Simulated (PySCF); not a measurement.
# C₃H₆FNSi: core binding energies at several levels of theory, part 3 of 4

PySCF 2.14.0. Atoms count from 0. The steps go on from the part before.

## 7. X-ray photoelectron lines: HF, X2C

Job settings and geometry (Å):

```
{"job": {"kind": "xps", "xc": "HF"}, "charge": 0, "multiplicity": 1}
N      2.735994     0.135941     0.361172
Si     1.549252    -0.910293    -0.329510
C     -0.192144    -0.315287    -0.158335
C     -1.327158     0.107358    -0.016471
C     -2.690686     0.595588     0.144422
F     -2.737094     1.771665     0.846487
H      2.774578     0.229975     1.370639
H      2.905627     1.033592    -0.080323
H      1.632872    -2.232256     0.353357
H      1.832041    -1.040028    -1.786917
H     -3.148305     0.755665    -0.848043
H     -3.295008    -0.159380     0.677900
```

Method: delta-SCF UKS HF, pcX-2 on the ionised atom, pcseg-1 elsewhere, spin-free X2C.

Log:

```text
ground state, core basis on atom 0 (N), 149 functions
  cycle   1  E = -560.41895501  |g| = 6.25e-01
  cycle   2  E = -560.50615061  |g| = 3.37e-01
  cycle   3  E = -560.52800867  |g| = 8.22e-02
  cycle   4  E = -560.52990018  |g| = 3.13e-02
  cycle   5  E = -560.53016205  |g| = 7.07e-03
  cycle   6  E = -560.53017623  |g| = 1.91e-03
  cycle   7  E = -560.53017774  |g| = 5.13e-04
  cycle   8  E = -560.53017789  |g| = 1.37e-04
  E(ground) = -560.53017789 Eh
hole in N 1s of atom 0
  cycle   1  E = -544.97690389  |g| = 1.84e+00
  cycle   2  E = -545.40975075  |g| = 9.85e-01
  cycle   3  E = -545.66215471  |g| = 1.02e-01
  cycle   4  E = -545.66581264  |g| = 2.25e-02
  cycle   5  E = -545.66626806  |g| = 1.49e-02
  cycle   6  E = -545.66649129  |g| = 7.01e-03
  cycle   7  E = -545.66656686  |g| = 2.19e-03
  cycle   8  E = -545.66657399  |g| = 8.41e-04
  cycle   9  E = -545.66657511  |g| = 3.78e-04
  E(ion) = -545.66657511 Eh   <S^2> = 0.7750   hole on atom = 1.000   binding energy = 404.459 eV
ground state, core basis on atom 1 (Si), 160 functions
  cycle   1  E = -560.58957770  |g| = 7.45e-02
  cycle   2  E = -560.58982731  |g| = 1.07e-02
  cycle   3  E = -560.58984396  |g| = 5.74e-03
  cycle   4  E = -560.58985128  |g| = 1.19e-03
  cycle   5  E = -560.58985174  |g| = 4.90e-04
  E(ground) = -560.58985174 Eh
hole in Si 1s of atom 1
  cycle   1  E = -491.62593702  |g| = 4.32e+00
  cycle   2  E = -492.54839309  |g| = 1.01e+00
  cycle   3  E = -492.65543019  |g| = 1.60e-01
  cycle   4  E = -492.66345982  |g| = 8.48e-02
  cycle   5  E = -492.66698343  |g| = 9.96e-03
  cycle   6  E = -492.66705582  |g| = 4.00e-03
  cycle   7  E = -492.66707717  |g| = 1.89e-03
  cycle   8  E = -492.66708476  |g| = 1.14e-03
  cycle   9  E = -492.66708853  |g| = 7.41e-04
  cycle  10  E = -492.66709075  |g| = 6.01e-04
  cycle  11  E = -492.66709244  |g| = 5.55e-04
  cycle  12  E = -492.66709430  |g| = 5.26e-04
  cycle  13  E = -492.66709946  |g| = 4.53e-04
  E(ion) = -492.66709946 Eh   <S^2> = 0.7549   hole on atom = 1.000   binding energy = 1848.272 eV
hole in Si 2p of atom 1
  cycle   1  E = -556.34079113  |g| = 1.21e+00
  cycle   2  E = -556.60830437  |g| = 4.28e-01
  cycle   3  E = -556.65018393  |g| = 9.73e-02
  cycle   4  E = -556.65427073  |g| = 3.60e-02
  cycle   5  E = -556.65497626  |g| = 7.58e-03
  cycle   6  E = -556.65504260  |g| = 4.07e-03
  cycle   7  E = -556.65507302  |g| = 1.99e-03
  cycle   8  E = -556.65508188  |g| = 1.00e-03
  cycle   9  E = -556.65508445  |g| = 5.30e-04
  cycle  10  E = -556.65508532  |g| = 3.93e-04
  E(ion) = -556.65508532 Eh   <S^2> = 0.7580   hole on atom = 1.002   binding energy = 107.070 eV
  2p3/2 = 106.875 eV   2p1/2 = 107.469 eV
ground state, core basis on atom 2 (C), 149 functions
  cycle   1  E = -560.52142373  |g| = 3.18e-02
  cycle   2  E = -560.52157515  |g| = 7.15e-03
  cycle   3  E = -560.52158459  |g| = 5.11e-03
  cycle   4  E = -560.52159112  |g| = 7.23e-04
  cycle   5  E = -560.52159136  |g| = 2.81e-04
  E(ground) = -560.52159136 Eh
hole in C 1s of atom 2
  cycle   1  E = -549.29314778  |g| = 1.49e+00
  cycle   2  E = -549.51006244  |g| = 9.93e-01
  cycle   3  E = -549.84105216  |g| = 2.27e-01
  cycle   4  E = -549.86299790  |g| = 5.61e-02
  cycle   5  E = -549.86533636  |g| = 2.66e-02
  cycle   6  E = -549.86707832  |g| = 2.44e-02
  cycle   7  E = -549.86935403  |g| = 2.24e-02
  cycle   8  E = -549.87489436  |g| = 1.65e-02
  cycle   9  E = -549.87667713  |g| = 5.76e-03
  cycle  10  E = -549.87659087  |g| = 5.79e-03
  cycle  11  E = -549.87674345  |g| = 8.32e-04
  cycle  12  E = -549.87674406  |g| = 6.20e-04
  cycle  13  E = -549.87674526  |g| = 2.26e-04
  E(ion) = -549.87674526 Eh   <S^2> = 1.1975   hole on atom = 1.000   binding energy = 289.661 eV
ground state, core basis on atom 3 (C), 149 functions
  cycle   1  E = -560.52209450  |g| = 2.94e-02
  cycle   2  E = -560.52219012  |g| = 1.25e-02
  cycle   3  E = -560.52221993  |g| = 6.12e-03
  cycle   4  E = -560.52222897  |g| = 3.27e-04
  E(ground) = -560.52222897 Eh
hole in C 1s of atom 3
  cycle   1  E = -549.26903943  |g| = 1.50e+00
  cycle   2  E = -549.48463870  |g| = 1.01e+00
  cycle   3  E = -549.81859339  |g| = 2.23e-01
  cycle   4  E = -549.83999960  |g| = 5.94e-02
  cycle   5  E = -549.84260878  |g| = 2.81e-02
  cycle   6  E = -549.84464471  |g| = 2.56e-02
  cycle   7  E = -549.84731467  |g| = 2.36e-02
  cycle   8  E = -549.85308788  |g| = 1.78e-02
  cycle   9  E = -549.85501076  |g| = 9.60e-03
  cycle  10  E = -549.85492982  |g| = 7.56e-03
  cycle  11  E = -549.85517989  |g| = 9.79e-04
  cycle  12  E = -549.85518148  |g| = 4.92e-04
  E(ion) = -549.85518148 Eh   <S^2> = 1.2275   hole on atom = 1.000   binding energy = 290.265 eV
ground state, core basis on atom 4 (C), 149 functions
  cycle   1  E = -560.52094225  |g| = 3.19e-02
  cycle   2  E = -560.52107963  |g| = 6.74e-03
  cycle   3  E = -560.52109041  |g| = 3.42e-03
  cycle   4  E = -560.52109304  |g| = 7.93e-04
  cycle   5  E = -560.52109328  |g| = 4.26e-04
  E(ground) = -560.52109328 Eh
hole in C 1s of atom 4
  cycle   1  E = -549.16753083  |g| = 1.48e+00
  cycle   2  E = -549.48586091  |g| = 8.07e-01
  cycle   3  E = -549.69199974  |g| = 1.79e-01
  cycle   4  E = -549.70428205  |g| = 6.28e-02
  cycle   5  E = -549.70628239  |g| = 2.06e-02
  cycle   6  E = -549.70682983  |g| = 1.43e-02
  cycle   7  E = -549.70726929  |g| = 8.99e-03
  cycle   8  E = -549.70753934  |g| = 5.02e-03
  cycle   9  E = -549.70763376  |g| = 3.84e-03
  cycle  10  E = -549.70770102  |g| = 3.39e-03
  cycle  11  E = -549.70779626  |g| = 3.03e-03
  cycle  12  E = -549.70788549  |g| = 2.79e-03
  cycle  13  E = -549.70803474  |g| = 2.26e-03
  cycle  14  E = -549.70819883  |g| = 1.20e-03
  cycle  15  E = -549.70821703  |g| = 5.54e-04
  cycle  16  E = -549.70821711  |g| = 4.20e-04
  E(ion) = -549.70821711 Eh   <S^2> = 0.8760   hole on atom = 1.000   binding energy = 294.233 eV
ground state, core basis on atom 5 (F), 149 functions
  cycle   1  E = -560.57097122  |g| = 3.87e-02
  cycle   2  E = -560.57105770  |g| = 8.66e-03
  cycle   3  E = -560.57106661  |g| = 4.92e-03
  cycle   4  E = -560.57107028  |g| = 6.98e-04
  cycle   5  E = -560.57107047  |g| = 4.20e-04
  E(ground) = -560.57107047 Eh
hole in F 1s of atom 5
  cycle   1  E = -534.25318659  |g| = 2.56e+00
  cycle   2  E = -534.91709520  |g| = 1.18e+00
  cycle   3  E = -535.14593315  |g| = 8.72e-02
  cycle   4  E = -535.14821253  |g| = 2.87e-02
  cycle   5  E = -535.14860200  |g| = 1.49e-02
  cycle   6  E = -535.14877709  |g| = 4.69e-03
  cycle   7  E = -535.14880720  |g| = 1.89e-03
  cycle   8  E = -535.14881574  |g| = 1.21e-03
  cycle   9  E = -535.14882192  |g| = 9.50e-04
  cycle  10  E = -535.14882642  |g| = 8.32e-04
  cycle  11  E = -535.14883150  |g| = 7.35e-04
  cycle  12  E = -535.14883725  |g| = 6.39e-04
  cycle  13  E = -535.14884299  |g| = 5.37e-04
  cycle  14  E = -535.14884772  |g| = 4.37e-04
  E(ion) = -535.14884772 Eh   <S^2> = 0.7652   hole on atom = 1.000   binding energy = 691.774 eV
```

It took 33 s on 1 thread of Arm Neoverse V2, shared host; peak memory 0.57 GiB.

The holes in one table. −ε is the ground-state orbital energy:

```csv
hole,stands for,environment,ΔSCF (eV; 2p as the shell's mean),−ε (eV),⟨S²⟩
N1s on N0,N0,"nitrogen bonded to Si, 2 H",404.46,423.2,0.775
Si1s on Si1,Si1,"silicon bonded to C, N, 2 H",1848.27,1876.6,0.755
Si2p on Si1,Si1,"silicon bonded to C, N, 2 H",107.07,115.6,0.758
C1s on C2,C2,alkyne carbon,289.66 (doubtful),305.5,1.198
C1s on C3,C3,alkyne carbon,290.27 (doubtful),306.2,1.228
C1s on C4,C4,propargylic sp3 CH2 bonded to F,294.23 (doubtful),308.9,0.876
F1s on F5,F5,fluorine on an sp3 carbon,691.77,716.1,0.765
```

Doubtful: the ion did not converge, its hole moved, or its ⟨S²⟩ is well above 0.75.

With the spin-orbit splitting: Si1 2p3/2 106.87, 2p1/2 107.47 eV. The table gives each 2p level as the mean over the whole 2p shell (two parts 2p3/2, one part 2p1/2), which differs a little from the single hole in the log.

## 8. Core holes by ΔSCF: SCAN, X2C

Settings changed since step 7:

```diff
@@ -1,2 +1,2 @@
-{"job": {"kind": "xps", "xc": "HF"}, "charge": 0, "multiplicity": 1}
+{"job": {"kind": "xps", "basis": "pcX-1"}, "charge": 0, "multiplicity": 1}
 N      2.735994     0.135941     0.361172
```

Level: delta-SCF UKS SCAN, pcX-1 on the ionised atom, pcseg-1 elsewhere, spin-free X2C.

Log:

```text
ground state, core basis on atom 0 (N), 128 functions
  cycle   1  E = -562.40509568  |g| = 6.70e-01
  cycle   2  E = -562.25317098  |g| = 1.07e+00
  cycle   3  E = -562.48100333  |g| = 2.53e-01
  cycle   4  E = -562.49689873  |g| = 1.02e-01
  cycle   5  E = -562.49935293  |g| = 2.89e-02
  cycle   6  E = -562.49958001  |g| = 6.27e-03
  cycle   7  E = -562.49959014  |g| = 1.99e-03
  cycle   8  E = -562.49959010  |g| = 6.89e-04
  cycle   9  E = -562.49959083  |g| = 1.63e-04
  E(ground) = -562.53473494 Eh
hole in N 1s of atom 0
  cycle   1  E = -546.93051747  |g| = 1.85e+00
  cycle   2  E = -544.88766277  |g| = 2.38e+00
  cycle   3  E = -547.33937783  |g| = 7.20e-01
  cycle   4  E = -547.41711020  |g| = 6.06e-01
  cycle   5  E = -547.56660777  |g| = 3.18e-01
  cycle   6  E = -547.61983512  |g| = 8.62e-02
  cycle   7  E = -547.62278115  |g| = 2.67e-02
  cycle   8  E = -547.62303259  |g| = 7.66e-03
  cycle   9  E = -547.62306430  |g| = 2.38e-03
  cycle  10  E = -547.62306825  |g| = 1.11e-03
  cycle  11  E = -547.62306796  |g| = 3.25e-04
  E(ion) = -547.65739181 Eh   <S^2> = 0.7640   hole on atom = 1.000   binding energy = 404.833 eV
ground state, core basis on atom 1 (Si), 140 functions
  cycle   1  E = -562.59836075  |g| = 1.84e-01
  cycle   2  E = -562.59796390  |g| = 6.30e-02
  cycle   3  E = -562.59740606  |g| = 7.47e-02
  cycle   4  E = -562.59863554  |g| = 1.98e-02
  cycle   5  E = -562.59870524  |g| = 1.10e-02
  cycle   6  E = -562.59873438  |g| = 5.14e-04
  cycle   7  E = -562.59873390  |g| = 1.47e-04
  E(ground) = -562.59379236 Eh
hole in Si 1s of atom 1
  cycle   1  E = -493.65316575  |g| = 4.35e+00
  cycle   2  E = -493.59703837  |g| = 2.15e+00
  cycle   3  E = -493.73981282  |g| = 1.26e+00
  cycle   4  E = -494.44163433  |g| = 6.93e-01
  cycle   5  E = -494.68113182  |g| = 1.93e-01
  cycle   6  E = -494.69989794  |g| = 5.54e-02
  cycle   7  E = -494.70136296  |g| = 1.90e-02
  cycle   8  E = -494.70151096  |g| = 7.94e-03
  cycle   9  E = -494.70154174  |g| = 2.76e-03
  cycle  10  E = -494.70154663  |g| = 5.54e-04
  cycle  11  E = -494.70154622  |g| = 2.41e-04
  E(ion) = -494.70564200 Eh   <S^2> = 0.7521   hole on atom = 1.000   binding energy = 1847.331 eV
hole in Si 2p of atom 1
  cycle   1  E = -558.31199572  |g| = 1.23e+00
  cycle   2  E = -558.00473486  |g| = 1.19e+00
  cycle   3  E = -558.32002041  |g| = 7.36e-01
  cycle   4  E = -558.60552301  |g| = 2.14e-01
  cycle   5  E = -558.62576861  |g| = 7.26e-02
  cycle   6  E = -558.62835586  |g| = 2.29e-02
  cycle   7  E = -558.62865626  |g| = 5.04e-03
  cycle   8  E = -558.62866478  |g| = 3.00e-03
  cycle   9  E = -558.62866819  |g| = 8.04e-04
  cycle  10  E = -558.62866966  |g| = 2.07e-04
  E(ion) = -558.63538708 Eh   <S^2> = 0.7512   hole on atom = 1.003   binding energy = 107.714 eV
  2p3/2 = 107.492 eV   2p1/2 = 108.113 eV
ground state, core basis on atom 2 (C), 128 functions
  cycle   1  E = -562.50044777  |g| = 4.46e-02
  cycle   2  E = -562.49976993  |g| = 6.77e-02
  cycle   3  E = -562.50064473  |g| = 3.17e-02
  cycle   4  E = -562.50092246  |g| = 4.67e-03
  cycle   5  E = -562.50092787  |g| = 1.73e-03
  cycle   6  E = -562.50092822  |g| = 4.64e-04
  E(ground) = -562.53861935 Eh
hole in C 1s of atom 2
  cycle   1  E = -551.26345091  |g| = 1.51e+00
  cycle   2  E = -548.89047627  |g| = 2.37e+00
  cycle   3  E = -551.49794258  |g| = 8.04e-01
  cycle   4  E = -551.69609751  |g| = 5.68e-01
  cycle   5  E = -551.80150480  |g| = 2.91e-01
  cycle   6  E = -551.83951359  |g| = 7.82e-02
  cycle   7  E = -551.84292933  |g| = 1.98e-02
  cycle   8  E = -551.84333430  |g| = 1.15e-02
  cycle   9  E = -551.84358273  |g| = 7.47e-03
  cycle  10  E = -551.84371923  |g| = 5.61e-03
  cycle  11  E = -551.84377653  |g| = 2.42e-03
  cycle  12  E = -551.84378528  |g| = 7.10e-04
  cycle  13  E = -551.84378564  |g| = 2.18e-04
  E(ion) = -551.88067354 Eh   <S^2> = 0.8444   hole on atom = 1.000   binding energy = 290.017 eV
ground state, core basis on atom 3 (C), 128 functions
  cycle   1  E = -562.50027119  |g| = 6.72e-02
  cycle   2  E = -562.49148519  |g| = 1.93e-01
  cycle   3  E = -562.50131419  |g| = 1.03e-02
  cycle   4  E = -562.50133958  |g| = 4.37e-03
  cycle   5  E = -562.50134407  |g| = 1.57e-03
  cycle   6  E = -562.50134491  |g| = 3.21e-04
  E(ground) = -562.53953053 Eh
hole in C 1s of atom 3
  cycle   1  E = -551.24614169  |g| = 1.51e+00
  cycle   2  E = -548.03758039  |g| = 2.58e+00
  cycle   3  E = -551.43780539  |g| = 8.34e-01
  cycle   4  E = -551.65463702  |g| = 5.99e-01
  cycle   5  E = -551.77283091  |g| = 3.25e-01
  cycle   6  E = -551.82084334  |g| = 8.41e-02
  cycle   7  E = -551.82499215  |g| = 1.92e-02
  cycle   8  E = -551.82541331  |g| = 1.02e-02
  cycle   9  E = -551.82561797  |g| = 6.36e-03
  cycle  10  E = -551.82574421  |g| = 5.50e-03
  cycle  11  E = -551.82578135  |g| = 2.44e-03
  cycle  12  E = -551.82578940  |g| = 9.09e-04
  cycle  13  E = -551.82578863  |g| = 3.89e-04
  E(ion) = -551.86283657 Eh   <S^2> = 0.8471   hole on atom = 1.000   binding energy = 290.528 eV
ground state, core basis on atom 4 (C), 128 functions
  cycle   1  E = -562.50003482  |g| = 4.46e-02
  cycle   2  E = -562.49839825  |g| = 8.94e-02
  cycle   3  E = -562.50029202  |g| = 2.70e-02
  cycle   4  E = -562.50048029  |g| = 4.61e-03
  cycle   5  E = -562.50048217  |g| = 2.30e-03
  cycle   6  E = -562.50048405  |g| = 2.41e-04
  E(ground) = -562.53653566 Eh
hole in C 1s of atom 4
  cycle   1  E = -551.14997887  |g| = 1.50e+00
  cycle   2  E = -547.55147218  |g| = 2.67e+00
  cycle   3  E = -550.95902901  |g| = 1.19e+00
  cycle   4  E = -551.59634919  |g| = 4.70e-01
  cycle   5  E = -551.63059540  |g| = 3.54e-01
  cycle   6  E = -551.68672934  |g| = 1.46e-01
  cycle   7  E = -551.69672585  |g| = 2.32e-02
  cycle   8  E = -551.69696620  |g| = 8.53e-03
  cycle   9  E = -551.69700771  |g| = 5.42e-03
  cycle  10  E = -551.69703045  |g| = 2.84e-03
  cycle  11  E = -551.69704273  |g| = 1.52e-03
  cycle  12  E = -551.69704912  |g| = 9.16e-04
  cycle  13  E = -551.69705273  |g| = 5.65e-04
  cycle  14  E = -551.69705436  |g| = 3.09e-04
  E(ion) = -551.73402396 Eh   <S^2> = 0.7747   hole on atom = 1.000   binding energy = 293.951 eV
ground state, core basis on atom 5 (F), 128 functions
  cycle   1  E = -562.49598129  |g| = 4.35e-02
  cycle   2  E = -562.49581654  |g| = 4.04e-02
  cycle   3  E = -562.49608094  |g| = 2.41e-02
  cycle   4  E = -562.49619311  |g| = 1.25e-02
  cycle   5  E = -562.49623309  |g| = 1.83e-03
  cycle   6  E = -562.49623385  |g| = 2.90e-04
  E(ground) = -562.53504318 Eh
hole in F 1s of atom 5
  cycle   1  E = -536.16278355  |g| = 2.57e+00
  cycle   2  E = -534.17403634  |g| = 2.57e+00
  cycle   3  E = -535.70864362  |g| = 1.49e+00
  cycle   4  E = -536.86650442  |g| = 6.00e-01
  cycle   5  E = -536.90716106  |g| = 4.86e-01
  cycle   6  E = -537.02462110  |g| = 1.56e-01
  cycle   7  E = -537.03632978  |g| = 4.84e-02
  cycle   8  E = -537.03767290  |g| = 4.26e-03
  cycle   9  E = -537.03768027  |g| = 2.04e-03
  cycle  10  E = -537.03768285  |g| = 1.00e-03
  cycle  11  E = -537.03768429  |g| = 4.03e-04
  E(ion) = -537.08248956 Eh   <S^2> = 0.7579   hole on atom = 1.000   binding energy = 692.599 eV
```

It took 31 s on 1 thread of Arm Neoverse V2, shared host; peak memory 0.49 GiB.

The holes in one table. −ε is the ground-state orbital energy:

```csv
hole,stands for,environment,ΔSCF (eV; 2p as the shell's mean),−ε (eV),⟨S²⟩
N1s on N0,N0,"nitrogen bonded to Si, 2 H",404.83,385.5,0.764
Si1s on Si1,Si1,"silicon bonded to C, N, 2 H",1847.33,1793.9,0.752
Si2p on Si1,Si1,"silicon bonded to C, N, 2 H",107.70,96.7,0.751
C1s on C2,C2,alkyne carbon,290.02,273.4,0.844
C1s on C3,C3,alkyne carbon,290.53,273.9,0.847
C1s on C4,C4,propargylic sp3 CH2 bonded to F,293.95,276.5,0.775
F1s on F5,F5,fluorine on an sp3 carbon,692.60,666.1,0.758
```

With the spin-orbit splitting: Si1 2p3/2 107.49, 2p1/2 108.11 eV. The table gives each 2p level as the mean over the whole 2p shell (two parts 2p3/2, one part 2p1/2), which differs a little from the single hole in the log.

[end of part 3 of 4]
